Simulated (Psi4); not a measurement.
# CH2BrF (bromofluoromethane) at revPBE/cc-pVDZ

What is the energy change on altering one bond length of CH2BrF (bromofluoromethane) at revPBE/cc-pVDZ? 

The calculation is run with Psi4 1.11.

## (1) The system as given

CH2BrF has 5 atoms, charge 0, and is taken as a singlet. As SMILES, `FCBr`. The shape is that of a PBE0-D4/def2-TZVP optimisation.

Bond lengths: F1–C2 1.352 Å, C2–Br3 1.935 Å, C2–H4 1.088 Å, C2–H5 1.088 Å. Angles: F1–C2–Br3 110.7°, F1–C2–H4 109.8°, F1–C2–H5 109.8°, Br3–C2–H4 106.9°, Br3–C2–H5 106.9°, H4–C2–H5 112.8°.

## (2) A single-point energy at revPBE/cc-pVDZ

job.py

```python
import psi4

psi4.set_memory('1600 MB')
psi4.set_num_threads(1)
psi4.set_output_file('run.log', False)

molecule = psi4.geometry("""
0 1
F      0.686900     1.170700     0.163000
C      0.150000    -0.066700     0.076600
Br    -1.544900    -0.012500    -0.855200
H      0.807700    -0.713600    -0.500400
H     -0.049700    -0.451500     1.074600
symmetry c1
""")

psi4.set_options({
    'basis': 'cc-pVDZ',
    'puream': True,
    'e_convergence': 1e-09,
    'd_convergence': 1e-08,
    'scf_type': 'pk',
    'dft_radial_points': 99,
    'dft_spherical_points': 590,
})

E, wfn = psi4.energy('revpbe', molecule=molecule, return_wfn=True)
print('E =', round(E, 9))
```

Command:

```sh
$ python job.py
```

run.log:

```text
[...]
  Running in c1 symmetry.
[...]
  Nuclear repulsion =  165.599950115926788
[...]
  Multiplicity = 1
[...]
  Nalpha       = 26
  Nbeta        = 26
[...]
    Number of basis functions: 65
[...]
   @RKS iter   1: -2712.82570505492868   -1.35143e+00   1.03373e-02 DIIS/ADIIS
[...]
   @RKS iter  11: -2713.00447458868302    3.63798e-12   8.04376e-09 DIIS
[...]
    Orbital Energies [Eh]
    ---------------------
    Doubly Occupied:
       1A   -481.050612     2A    -61.837522     3A    -55.743890
       4A    -55.740158     5A    -55.739914     6A    -24.295955
       7A    -10.034339     8A     -8.423703     9A     -6.299459
      10A     -6.286077    11A     -6.285251    12A     -2.495343
      13A     -2.492109    14A     -2.491497    15A     -2.481573
      16A     -2.481564    17A     -1.129399    18A     -0.740689
      19A     -0.612682    20A     -0.467730    21A     -0.464395
      22A     -0.422353    23A     -0.316056    24A     -0.307949
      25A     -0.255794    26A     -0.244816
[...]
  @RKS Final Energy: -2713.00447458868302
   => Energetics <=
    Nuclear Repulsion Energy =            165.5999501159267879
    One-Electron Energy =               -4103.2239519876156919
    Two-Electron Energy =                1332.2854231898409125
    DFT Exchange-Correlation Energy =    -107.6658959068350327
    Empirical Dispersion Energy =           0.0000000000000000
    VV10 Nonlocal Energy =                  0.0000000000000000
    Total Energy =                      -2713.0044745886830242
[...]
 Multipole Moments:
 ------------------------------------------------------------------------------------
     Multipole            Electronic (a.u.)      Nuclear  (a.u.)        Total (a.u.)
 ------------------------------------------------------------------------------------
 L = 1.  Multiply by 2.5417464519 to convert [e a0] to [Debye]
 Dipole X            :         -5.6221057            5.9625324            0.3404267
 Dipole Y            :          0.3180429           -0.8002815           -0.4822387
 Dipole Z            :         -3.1138236            3.3794080            0.2655844
 Magnitude           :                                                    0.6472863
[...]
```

On the terminal:

```text
E = -2713.004474589
```

It took 11 s on 1 thread of AMD EPYC 9R45 (Zen 5), shared host; peak memory 0.94 GiB.

## (3) The distorted shape: energy and forces at revPBE/cc-pVDZ

calc.in

```
memory 1.6 GB

molecule molecule1 {
  0 1
  F      0.358027     1.494173     0.451521
  C     -0.178873     0.256773     0.365121
  Br    -1.873773     0.310973    -0.566679
  H      0.807700    -0.713600    -0.500400
  H     -0.378573    -0.128027     1.363121
  symmetry c1
  no_reorient
  no_com
}

set basis cc-pVDZ
set puream true
set e_convergence 1e-09
set d_convergence 1e-08
set scf_type pk
set dft_radial_points 99
set dft_spherical_points 590

E, wfn = gradient('revpbe', return_wfn=True)
oeprop(wfn, 'WIBERG_LOWDIN_INDICES', 'LOWDIN_CHARGES', 'QUADRUPOLE', title='REVPBE')
```

Command:

```sh
$ psi4 -i calc.in -o calc.out -n 1
```

calc.out:

```text
[...]
  Running in c1 symmetry.
[...]
  Nuclear repulsion =  163.117488730874072
[...]
  Multiplicity = 1
[...]
  Nalpha       = 26
  Nbeta        = 26
[...]
    Number of basis functions: 65
[...]
   @RKS iter   1: -2712.75839254589755   -1.41403e+00   1.02948e-02 DIIS/ADIIS
[...]
   @RKS iter  12: -2712.94049716840527   -9.09495e-13   5.52959e-09 DIIS
[...]
    Orbital Energies [Eh]
    ---------------------
    Doubly Occupied:
       1A   -481.058598     2A    -61.845379     3A    -55.751833
       4A    -55.747949     5A    -55.747805     6A    -24.314273
       7A    -10.068366     8A     -8.431461     9A     -6.307405
      10A     -6.293574    11A     -6.293083    12A     -2.503211
      13A     -2.499793    14A     -2.499422    15A     -2.489184
      16A     -2.489181    17A     -1.143073    18A     -0.741967
      19A     -0.602075    20A     -0.477047    21A     -0.433697
      22A     -0.423996    23A     -0.320702    24A     -0.298706
      25A     -0.260984    26A     -0.243233
[...]
  @RKS Final Energy: -2712.94049716840527
   => Energetics <=
    Nuclear Repulsion Energy =            163.1174887308740722
    One-Electron Energy =               -4097.9373816683337282
    Two-Electron Energy =                1329.4042510145079632
    DFT Exchange-Correlation Energy =    -107.5248552454531108
    Empirical Dispersion Energy =           0.0000000000000000
    VV10 Nonlocal Energy =                  0.0000000000000000
    Total Energy =                      -2712.9404971684052725
[...]
  -Total Gradient:
     Atom            X                  Y                   Z
    ------   -----------------  -----------------  -----------------
       1       -0.005289346460    -0.000732541433     0.001677304769
       2       -0.044287352604     0.034385828801     0.048213018397
       3        0.006580612619     0.001121333186     0.004994805553
       4        0.046529526682    -0.046051411059    -0.045328451772
       5       -0.003534271752     0.011268098528    -0.009550724560
[...]
 Multipole Moments:
 ------------------------------------------------------------------------------------
     Multipole            Electronic (a.u.)      Nuclear  (a.u.)        Total (a.u.)
 ------------------------------------------------------------------------------------
 L = 1.  Multiply by 2.5417464519 to convert [e a0] to [Debye]
 Dipole X            :        119.1907862         -119.0601593            0.1306269
 Dipole Y            :        -47.6138315           47.3010222           -0.3128093
 Dipole Z            :         24.3577241          -24.0309460            0.3267781
 Magnitude           :                                                    0.4708470
 L = 2.  Multiply by 1.3450342976 to convert [e a0^2] to [Debye ang]
 Quadrupole XX       :       -469.0634687          446.4802511          -22.5832177
 Quadrupole XY       :         58.3126035          -58.5052750           -0.1926715
[...]
```

It took 24 s on 1 thread of AMD EPYC 9R45 (Zen 5), shared host; peak memory 0.93 GiB.

## (4) Summary of results

Level: revPBE/cc-pVDZ.

| quantity | value |
| --- | --- |
| first shape: total energy | -2713.00447 Eh |
| first shape: dipole moment | 1.65 D |
| first shape: HOMO energy | -6.66 eV |
| first shape: LUMO energy | -0.82 eV |
| first shape: HOMO–LUMO gap | 5.85 eV |
| distorted shape: total energy | -2712.94050 Eh |
| distorted shape: dipole moment | 1.20 D |
| distorted shape: HOMO energy | -6.62 eV |
| distorted shape: LUMO energy | -1.92 eV |
| distorted shape: HOMO–LUMO gap | 4.70 eV |
| distorted shape: largest force on an atom | 4.095 eV/Å |
| energy change with the C2–H4 bond stretched from 1.088 to 1.632 Å | 1.741 eV |

What this shows: With the C2–H4 bond stretched from 1.088 to 1.632 Å the energy rises by 1.74 eV (168 kJ/mol). The first shape isn't relaxed at this level, so the change isn't measured from a minimum.
